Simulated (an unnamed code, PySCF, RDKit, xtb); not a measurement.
# CH3F3STi: ranking a sample of isomers

Which of a sample of isomers of CH3F3STi is the most stable in the gas at 298.15 K, and what are its properties? The sample is small against all isomers, and the most stable one of this formula need not be in it. One structure proposed beforehand is put among the starts (marked given), to see whether the search confirms or beats it.

Plan: many cheap relaxations first (GFN2-xTB), then density-functional screening, relaxation at PBE0-D4/def2-SVP, vibrations (at GFN2-xTB) and a final energy. The numbers are computed, not measured.

1 further run of the same task is left out (set aside as unsound or not needed).

### 1 Possible bonding patterns

Isomers were drawn by moving bonds and hydrogen atoms under normal valences; this is a sample, not all of them. O–O, O–halogen and N–halogen bonds and N–N–N chains are not drawn. That gives 1 candidate.

| label | SMILES | spin |
| --- | --- | --- |
| c828 | C[S][Ti]([F])([F])[F] | singlet |

Candidates are built by distance geometry, with a force field where one applies, in up to four conformers (letters a to d). 6 more come from a given structure, shaken or with two atoms exchanged.

### 2 Cheap relaxation of all starts

All 8 starts are relaxed the same way. One of them, c828a (given structure), in full:

start.xyz

```xyz
9
c828a
C      0.044600    -1.364600     0.893800
F     -1.384900     0.605200    -1.802300
F      1.186500     2.256000    -2.059800
F     -0.418400     2.266000     0.651400
S      1.373300    -0.707000    -0.120800
Ti     0.074300     1.197600    -0.877900
H     -0.249400    -0.557800     1.647100
H     -0.838800    -1.499300     0.220400
H      0.301200    -2.242400     1.431000
```

Command:

```bash
$ xtb start.xyz --gfn 2 --opt
```

Log, shortened:

```text
* xtb version 6.7.1
[...]
          :  # basis functions                  39          :
[...]
          :  # electrons                        38          :
[...]
          :  Hamiltonian                  GFN2-xTB          :
[...]
          :  net charge                          0          :
          :  unpaired electrons                  0          :
[...]
   *** convergence criteria satisfied after 11 iterations ***
[...]
   *** GEOMETRY OPTIMIZATION CONVERGED AFTER 11 ITERATIONS ***
[...]
   *** convergence criteria satisfied after 3 iterations ***
[...]
         ::                     SUMMARY                     ::
         :::::::::::::::::::::::::::::::::::::::::::::::::::::
         :: total energy             -23.027524413013 Eh    ::
         :: gradient norm              0.000397973168 Eh/a0 ::
         :: HOMO-LUMO gap              2.106231620169 eV    ::
         ::.................................................::
         :: SCC energy               -23.133256959010 Eh    ::
         :: -> isotropic ES            0.080636970539 Eh    ::
         :: -> anisotropic ES         -0.008099958380 Eh    ::
         :: -> anisotropic XC          0.002934053937 Eh    ::
         :: -> dispersion             -0.005275438334 Eh    ::
         :: repulsion energy           0.105732545996 Eh    ::
         :: add. restraining           0.000000000000 Eh    ::
         :: total charge              -0.000000000000 e     ::
         :::::::::::::::::::::::::::::::::::::::::::::::::::::
[...]
        19        2.0000           -0.3944098             -10.7324 (HOMO)
        20                         -0.3170072              -8.6262 (LUMO)
[...]
     #   Z          covCN         q      C6AA      α(0)
     1   6          3.803    -0.085    22.120     6.696
     2   9          0.664    -0.403    13.583     4.350
     3   9          0.664    -0.399    13.531     4.342
     4   9          0.664    -0.403    13.582     4.350
     5  16          1.798    -0.201   149.606    20.587
     6  22          2.886     1.186   101.095    24.553
     7   1          0.924     0.101     1.780     2.086
     8   1          0.924     0.101     1.780     2.086
     9   1          0.925     0.104     1.750     2.069
[...]
     #   Z sym  total        # sym  WBO       # sym  WBO       # sym  WBO
 ---------------------------------------------------------------------------
     1   6      3.973 --     5      0.993     9      0.973     8      0.943
                             7      0.943     6      0.102
     2   9      1.047 --     6      0.947
     3   9      1.059 --     6      0.961
     4   9      1.047 --     6      0.947
     5  16      2.437 --     6      1.307     1      0.993
     6  22      4.339 --     5      1.307     3      0.961     4      0.947
                             2      0.947     1      0.102
     7   1      0.990 --     1      0.943
     8   1      0.990 --     1      0.943
     9   1      0.989 --     1      0.973
 ---------------------------------------------------------------------------
[...]
molecular dipole:
                 x           y           z       tot (Debye)
 q only:       -0.185      -0.989       0.755
   full:       -0.827      -0.069       0.398       2.339
molecular quadrupole (traceless):
[...]
          | TOTAL ENERGY              -23.027524413013 Eh   |
          | GRADIENT NORM               0.000397973168 Eh/α |
          | HOMO-LUMO GAP               2.106231620169 eV   |
           -------------------------------------------------
[...]
```

### 3 Distinct minima at GFN2-xTB

8 of the 8 relaxations converged; 6 ended on a minimum already found. 2 distinct structures remain:

| label | start | SMILES after | spin | energy (kcal/mol) | note |
| --- | --- | --- | --- | --- | --- |
| c828a | given | C[S][Ti]([F])([F])[F] | singlet | 0.0 |  |
| c353 | altered | [CH3][S].[F][Ti]([F])[F] ‡ | triplet | 63.5 | loosely bound |

‡ marks the bonded skeleton alone, with all bonds drawn single: no Lewis structure was assigned that passes a check against the bond lengths.

GFN2-xTB has no spin polarisation, so it can't rank spin states and is rough for open shells.

### 4 Single points on the low minima

A choice of the minima (the low ones first, few conformers of a pattern, up to a cap) and the lowest that fell apart get a single point at r2SCAN-D4/def2-SVP on the tight-binding geometry, and one at HF/STO-3G for comparison. The first, c828a:

input.yaml

```yaml
crystal:
  periodic: [false, false, false]
  atoms:
    - {symbol: C, position_ang: [-0.028637, -1.203948, 0.833795]}
    - {symbol: F, position_ang: [-1.267737, 0.458922, -1.607725]}
    - {symbol: F, position_ang: [1.164053, 2.031649, -1.875547]}
    - {symbol: F, position_ang: [-0.337416, 1.973614, 0.613509]}
    - {symbol: S, position_ang: [1.328288, -0.518952, -0.207738]}
    - {symbol: Ti, position_ang: [0.056342, 1.241639, -0.873684]}
    - {symbol: H, position_ang: [-0.291691, -0.476025, 1.604400]}
    - {symbol: H, position_ang: [-0.884011, -1.441373, 0.197951]}
    - {symbol: H, position_ang: [0.349209, -2.111824, 1.297938]}
basis:
  gaussian:
    orbitals: def2-SVP
hamiltonian:
  xc: {name: r2SCAN}
  dispersion: d4
scf:
  lower_state_search: "off"
output: {orbitals: {seedname: orbitals}}
```

Command:

```bash
$ dft run input.yaml --threads 2 --pin off --max-ram 5220MiB --events-out events.jsonl --progress --plain --runs-dir runs
```

Log, shortened:

```text
Warning: RAYON_NUM_THREADS=2 ignored (pool sized by the plan → 2); use --threads N
Functional definition: r2SCAN
  name "r2SCAN"
[...]
1361 factors; their error is unknown
[...]
mean field -43175.44366889 eV, -1586.6682894648 hartree, gradient 6.6e-6 eV, S^2 0.000000; 0 other end points of the search recorded, 0 dependent functions left out
reference -43175.44370989 eV, -1586.6682909717 hartree; 37, 37 occupied and 83, 83 virtual orbitals, 1361 factors
Total energy: -43175.49743768 eV, -1586.6702654315 hartree
Checks for a lower state left out: stability, starts, cluster_reference, orbital_swaps, neighbouring_geometries, increment
```

Run time: 4.2 s. Hardware: 2 threads of Arm Neoverse V1, shared host; peak memory 0.17 GiB.

Relative energies in kcal/mol, each column from its lowest structure that stays in one piece:

| label | SMILES | spin | GFN2-xTB | HF/STO-3G | r2SCAN-D4/def2-SVP |
| --- | --- | --- | --- | --- | --- |
| c828a | C[S][Ti]([F])([F])[F] | singlet | 0.0 | 0.0 | 0.0 |
| c353 | [CH3][S].[F][Ti]([F])[F] ‡ | triplet | 63.5 | 86.6 | 65.9 |

‡ marks the bonded skeleton alone, with all bonds drawn single: no Lewis structure was assigned that passes a check against the bond lengths.

### 5 Third filter: density-functional geometries

2 candidates are relaxed at PBE0-D4/def2-SVP (chosen among the lowest in one piece, with other spins of them). The first, c828a:

input.yaml

```yaml
crystal:
  periodic: [false, false, false]
  atoms:
    - symbol: C
      position_ang: [-0.028637, -1.203948, 0.833795]
    - symbol: F
      position_ang: [-1.267737, 0.458922, -1.607725]
    - symbol: F
      position_ang: [1.164053, 2.031649, -1.875547]
    - symbol: F
      position_ang: [-0.337416, 1.973614, 0.613509]
    - symbol: S
      position_ang: [1.328288, -0.518952, -0.207738]
    - symbol: Ti
      position_ang: [0.056342, 1.241639, -0.873684]
    - symbol: H
      position_ang: [-0.291691, -0.476025, 1.604400]
    - symbol: H
      position_ang: [-0.884011, -1.441373, 0.197951]
    - symbol: H
      position_ang: [0.349209, -2.111824, 1.297938]
basis:
  gaussian: {orbitals: def2-SVP}
hamiltonian: {xc: {name: PBE0}, dispersion: d4}
scf: {lower_state_search: off}
relax: {f_tol: 0.006}
```

Command:

```bash
$ dft run input.yaml --threads 2 --pin off --max-ram 5220MiB --events-out events.jsonl --progress --plain --runs-dir runs
```

Log, shortened:

```text
Warning: RAYON_NUM_THREADS=2 ignored (pool sized by the plan → 2); use --threads N
[...]
Functional definition: PBE0
  name "PBE0"
[...]
1315 factors; integrals over basis functions are off by at most 2.4e-4 eV
[...]
mean field -43161.96916576 eV, -1586.1731106081 hartree, gradient 2.1e-6 eV, S^2 0.000000; 0 other end points of the search recorded, 0 dependent functions left out
[...]
reference -43161.96923884 eV, -1586.1731132937 hartree; 37, 37 occupied and 83, 83 virtual orbitals, 1315 factors
relax step   1: F+E_penalty+E_count = -43162.16226279 eV  Δ(F+E_penalty+E_count) = +0.000e0 eV  max|allowed force component| = 1.664e0 eV/Å  Δτ_max = 0.0000 Å  (18 SCF iters, accepted)
[...]
relax step   5: F+E_penalty+E_count = -43162.36396627 eV  Δ(F+E_penalty+E_count) = -1.805e-3 eV  max|allowed force component| = 2.347e-2 eV/Å  Δτ_max = 0.0315 Å  (25 SCF iters, accepted)
[...]
Atom 0 at    -0.016842    -1.257133     0.864810 Å, force    -0.000577     0.000462     0.000202 eV/Å
Atom 1 at    -1.293183     0.593491    -1.660458 Å, force     0.000653     0.000579     0.001544 eV/Å
Atom 2 at     1.133793     2.133092    -1.934935 Å, force    -0.000150     0.000273    -0.000078 eV/Å
Atom 3 at    -0.375146     2.087563     0.526235 Å, force    -0.000437    -0.001242    -0.001070 eV/Å
Atom 4 at     1.328038    -0.568359    -0.170652 Å, force     0.000398    -0.003375     0.002172 eV/Å
Atom 5 at     0.132809     1.202939    -0.879076 Å, force    -0.001812     0.002198    -0.000944 eV/Å
Atom 6 at    -0.302949    -0.551045     1.656981 Å, force     0.000496     0.001891    -0.000308 eV/Å
Atom 7 at    -0.891903    -1.513925     0.251417 Å, force    -0.000223     0.000795    -0.001865 eV/Å
Atom 8 at     0.373782    -2.172922     1.328579 Å, force     0.001650    -0.001582     0.000346 eV/Å
Dipole moment:    -0.118384    -0.284407     0.244114 e Å
Checks for a lower state left out: stability, starts, cluster_reference, orbital_swaps, neighbouring_geometries, increment
```

Wall time 26 s (2 threads of Arm Neoverse V1, shared host); peak memory 0.27 GiB.

Energy change by step (eV): 0.0000, -0.1884, -0.1952, -0.1999, -0.2017, -0.2018.

After the run. Bond lengths: C1–S5 1.832 Å, F2–Ti6 1.737 Å, F3–Ti6 1.727 Å, F4–Ti6 1.737 Å, S5–Ti6 2.251 Å, C1–H7 1.099 Å, C1–H8 1.099 Å, C1–H9 1.098 Å. Some angles: C1–S5–Ti6 94.8°, F2–Ti6–F3 112.9°, F2–Ti6–F4 107.6°, F2–Ti6–S5 107.5°, F3–Ti6–F4 113.0°, F3–Ti6–S5 108.0°, F4–Ti6–S5 107.5°, S5–C1–H7 110.9°, S5–C1–H8 110.9°, S5–C1–H9 106.9°.

### 6 Ranking at PBE0-D4/def2-SVP

| label | spin | r2SCAN-D4/def2-SVP (kcal/mol) | PBE0-D4/def2-SVP, relaxed (kcal/mol) | time | note |
| --- | --- | --- | --- | --- | --- |
| c828a | singlet | 0.0 | 0.0 | 26 s |  |
| c353 | triplet | 65.9 | 50.2 | 5.6 min | rearranged to C[S][Ti]([F])([F])[F] |

c828a: Bond lengths: C1–S5 1.832 Å, F2–Ti6 1.737 Å, F3–Ti6 1.727 Å, F4–Ti6 1.737 Å, S5–Ti6 2.251 Å, C1–H7 1.099 Å, C1–H8 1.099 Å, C1–H9 1.098 Å. Some angles: C1–S5–Ti6 94.8°, F2–Ti6–F3 112.9°, F2–Ti6–F4 107.6°, F2–Ti6–S5 107.5°, F3–Ti6–F4 113.0°, F3–Ti6–S5 108.0°, F4–Ti6–S5 107.5°, S5–C1–H7 110.9°, S5–C1–H8 110.9°, S5–C1–H9 106.9°.

c353: Bond lengths: C1–S5 1.787 Å, F2–Ti6 1.787 Å, F3–Ti6 1.774 Å, F4–Ti6 1.788 Å, S5–Ti6 2.649 Å, C1–H7 1.103 Å, C1–H8 1.103 Å, C1–H9 1.097 Å. Some angles: C1–S5–Ti6 93.2°, F2–Ti6–F3 113.8°, F2–Ti6–F4 123.0°, F2–Ti6–S5 84.3°, F3–Ti6–F4 113.8°, F3–Ti6–S5 134.2°, F4–Ti6–S5 84.3°, S5–C1–H7 107.1°, S5–C1–H8 107.1°, S5–C1–H9 111.9°.

### 7 Vibrations and thermal terms

The lowest few in one piece go on as finalists. In this search the thermal terms come from GFN2-xTB at its own nearest minimum. The first, c828a:

start.xyz

```xyz
9
c828a
C     -0.016842    -1.257133     0.864810
F     -1.293183     0.593491    -1.660458
F      1.133793     2.133092    -1.934935
F     -0.375146     2.087563     0.526235
S      1.328038    -0.568359    -0.170652
Ti     0.132809     1.202939    -0.879076
H     -0.302949    -0.551045     1.656981
H     -0.891903    -1.513925     0.251417
H      0.373782    -2.172922     1.328579
```

Command:

```bash
$ xtb start.xyz --gfn 2 --ohess tight
```

Log, shortened:

```text
* xtb version 6.7.1
[...]
          :  # basis functions                  39          :
[...]
          :  # electrons                        38          :
[...]
          :  Hamiltonian                  GFN2-xTB          :
[...]
          :  net charge                          0          :
          :  unpaired electrons                  0          :
[...]
   *** convergence criteria satisfied after 13 iterations ***
[...]
   *** GEOMETRY OPTIMIZATION CONVERGED AFTER 8 ITERATIONS ***
[...]
   *** convergence criteria satisfied after 3 iterations ***
[...]
         ::                     SUMMARY                     ::
         :::::::::::::::::::::::::::::::::::::::::::::::::::::
         :: total energy             -23.027524691624 Eh    ::
         :: gradient norm              0.000188084054 Eh/a0 ::
         :: HOMO-LUMO gap              2.106546168544 eV    ::
         ::.................................................::
         :: SCC energy               -23.133188123919 Eh    ::
         :: -> isotropic ES            0.080661216065 Eh    ::
         :: -> anisotropic ES         -0.008105352140 Eh    ::
         :: -> anisotropic XC          0.002934323274 Eh    ::
         :: -> dispersion             -0.005275033866 Eh    ::
         :: repulsion energy           0.105663432295 Eh    ::
         :: add. restraining           0.000000000000 Eh    ::
         :: total charge              -0.000000000000 e     ::
         :::::::::::::::::::::::::::::::::::::::::::::::::::::
[...]
        19        2.0000           -0.3944399             -10.7333 (HOMO)
        20                         -0.3170258              -8.6267 (LUMO)
[...]
molecular dipole:
                 x           y           z       tot (Debye)
 q only:       -0.184      -0.990       0.754
   full:       -0.826      -0.071       0.395       2.334
molecular quadrupole (traceless):
[...]
          | TOTAL ENERGY              -23.027524691624 Eh   |
          | TOTAL ENTHALPY            -22.974020948938 Eh   |
          | TOTAL FREE ENERGY         -23.018571390969 Eh   |
          | GRADIENT NORM               0.000188061099 Eh/α |
[...]
```

### 8 Thermal terms of the finalists

As xtb prints them, at 298.15 K, with its own treatment of low modes:

| label | SMILES | spin | lowest mode (cm⁻¹) | zero-point (kcal/mol) | G − E (kcal/mol) |
| --- | --- | --- | --- | --- | --- |
| c828a | C[S][Ti]([F])([F])[F] | singlet | 49 | 27.3 | 5.6 |
| c353 | C[S][Ti]([F])([F])[F] | triplet | 16i | 26.4 | 3.8 |

c353 keeps an imaginary mode, a small one that points to a nearly free motion; the harmonic terms are rough for it.

### 9 The final energy

Single points at CCSD(T)/def2-SVP + MP2/def2-TZVPP - MP2/def2-SVP on the refined geometries decide the order.

c828a, CCSD(T)/def2-SVP:

input.yaml

```yaml
basis:
  gaussian: {orbitals: def2-SVP}
crystal:
  periodic: [false, false, false]
  atoms:
    - {symbol: C, position_ang: [-0.016842, -1.257133, 0.864810]}
    - {symbol: F, position_ang: [-1.293183, 0.593491, -1.660458]}
    - {symbol: F, position_ang: [1.133793, 2.133092, -1.934935]}
    - {symbol: F, position_ang: [-0.375146, 2.087563, 0.526235]}
    - {symbol: S, position_ang: [1.328038, -0.568359, -0.170652]}
    - {symbol: Ti, position_ang: [0.132809, 1.202939, -0.879076]}
    - {symbol: H, position_ang: [-0.302949, -0.551045, 1.656981]}
    - {symbol: H, position_ang: [-0.891903, -1.513925, 0.251417]}
    - {symbol: H, position_ang: [0.373782, -2.172922, 1.328579]}
correlation: {method: ccsd_t, frozen_orbitals: {Ti: 5, H: 0, F: 1, S: 5, C: 1}}
```

Command:

```bash
$ dft run input.yaml --threads 2 --pin off --max-ram 5220MiB --events-out events.jsonl --progress --plain --runs-dir runs
```

Log, shortened:

```text
Warning: RAYON_NUM_THREADS=2 ignored (pool sized by the plan → 2); use --threads N
Functional definition: HF
  name "HF"
[...]
1193 factors; integrals over basis functions are off by at most 8.0e-4 eV
[...]
mean field -43091.25789179 eV, -1583.5745192195 hartree, gradient 2.3e-6 eV, S^2 0.000000; 0 other end points of the search recorded, 0 dependent functions left out
14 core orbitals not correlated: weight in the atoms' cores, before any rotation towards them, 1.000 or more for the frozen orbitals, at most 0.000 for the correlated occupied ones
reference -43091.25789179 eV, -1583.5745192195 hartree; 23, 23 occupied and 83, 83 virtual orbitals, 1193 factors
second order -31.49334444 eV of doubles, -0.00000000 eV of singles
cycle   1  -30.49944323 eV  change    9.9e-1 eV  update   2.6e-1
[...]
cycle  13  -31.94121273 eV  change   -3.0e-5 eV  update   1.3e-5
perturbative correction -1.22129423 eV, -0.0448817351 hartree
Total energy: -43124.42039875 eV, -1584.7932188720 hartree
```

Run time: 42 s. Hardware: 2 threads of Arm Neoverse V1, shared host; peak memory 0.73 GiB.

### 10 c828a at MP2/def2-TZVPP

Changes to input.yaml since step 9:

```diff
@@ -1,3 +1 @@
-basis:
-  gaussian: {orbitals: def2-SVP}
 crystal:
@@ -14,2 +12,7 @@
     - {symbol: H, position_ang: [0.373782, -2.172922, 1.328579]}
-correlation: {method: ccsd_t, frozen_orbitals: {Ti: 5, H: 0, F: 1, S: 5, C: 1}}
+basis:
+  gaussian:
+    orbitals: def2-TZVPP
+correlation:
+  method: mp2
+  frozen_orbitals: {Ti: 5, H: 0, F: 1, S: 5, C: 1}
```

Command:

```bash
$ dft run input.yaml --threads 2 --pin off --max-ram 5220MiB --events-out events.jsonl --progress --plain --runs-dir runs
```

Log:

```text
Warning: RAYON_NUM_THREADS=2 ignored (pool sized by the plan → 2); use --threads N
[... 2 set-up lines as earlier in the session ...]
  exchange = exact_x
  correlation = 0
1737 factors; integrals over basis functions are off by at most 8.3e-4 eV
mean field evaluation 1: about -43102.0498 eV, gradient 6.6e1 eV
mean field evaluation 2: about -43102.2705 eV, gradient 6.7e1 eV
mean field evaluation 4: about -43110.0607 eV, gradient 6.1e0 eV
mean field evaluation 8: about -43110.2032 eV, gradient 8.9e-1 eV
mean field evaluation 16: about -43110.2092 eV, gradient 1.8e-6 eV
mean field -43110.20921618 eV, -1584.2709675453 hartree, gradient 1.9e-6 eV, S^2 0.000000; 0 other end points of the search recorded, 0 dependent functions left out
14 core orbitals not correlated: weight in the atoms' cores, before any rotation towards them, 1.000 or more for the frozen orbitals, at most 0.000 for the correlated occupied ones
reference -43110.20921618 eV, -1584.2709675453 hartree; 23, 23 occupied and 235, 235 virtual orbitals, 1737 factors
second order -41.87319249 eV of doubles, -0.00000000 eV of singles
Total energy: -43152.08240867 eV, -1585.8097789866 hartree
```

Run time: 12 s. Hardware: 2 threads of Arm Neoverse V1, shared host; peak memory 0.79 GiB.

### 11 c353 at CCSD(T)/def2-SVP

input.yaml

```yaml
crystal:
  periodic: [false, false, false]
  atoms:
    - {symbol: C, position_ang: [0.002501, -1.406483, 0.852252]}
    - {symbol: F, position_ang: [-0.826353, 0.255367, -1.706602]}
    - {symbol: F, position_ang: [0.925091, 2.658131, -1.948640]}
    - {symbol: F, position_ang: [0.309133, 1.736164, 0.821333]}
    - {symbol: S, position_ang: [1.453982, -0.938912, -0.078916]}
    - {symbol: Ti, position_ang: [0.367162, 1.326892, -0.917726]}
    - {symbol: H, position_ang: [-0.199208, -0.593151, 1.570182]}
    - {symbol: H, position_ang: [-0.843337, -1.433435, 0.144081]}
    - {symbol: H, position_ang: [0.135581, -2.369890, 1.359554]}
basis:
  gaussian: {orbitals: def2-SVP}
magnetization: {spin_polarized: true, initial_magnetization: 2}
correlation: {method: ccsd_t, frozen_orbitals: {Ti: 5, H: 0, F: 1, S: 5, C: 1}}
scf: {omitted_lower_state_checks: [cluster_reference]}
```

Command:

```bash
$ dft run input.yaml --threads 2 --pin off --max-ram 5220MiB --events-out events.jsonl --progress --plain --runs-dir runs
```

Log, shortened:

```text
Warning: RAYON_NUM_THREADS=2 ignored (pool sized by the plan → 2); use --threads N
[... 2 set-up lines as earlier in the session ...]
[...]
1194 factors; integrals over basis functions are off by at most 1.0e-3 eV
[...]
mean field -43091.50511301 eV, -1583.5836044320 hartree, gradient 2.2e-6 eV, S^2 2.011861; 11 other end points of the search recorded, 0 dependent functions left out
14 core orbitals not correlated: weight in the atoms' cores, before any rotation towards them, 1.000 or more for the frozen orbitals, at most 0.000 for the correlated occupied ones
reference -43091.50511301 eV, -1583.5836044320 hartree; 24, 22 occupied and 82, 84 virtual orbitals, 1194 factors
second order -28.74801821 eV of doubles, -0.00000000 eV of singles
cycle   1  -29.04273023 eV  change   -2.9e-1 eV  update   1.7e-1
[...]
cycle  18  -30.08233485 eV  change    5.0e-5 eV  update   4.1e-5
perturbative correction -0.74943275 eV, -0.0275411455 hartree
Total energy: -43122.33688062 eV, -1584.7166509929 hartree
Checks for a lower state left out: cluster_reference
```

Wall time 3.6 min (2 threads of Arm Neoverse V1, shared host); peak memory 1.8 GiB.

(Continued in part 2 of 2.)
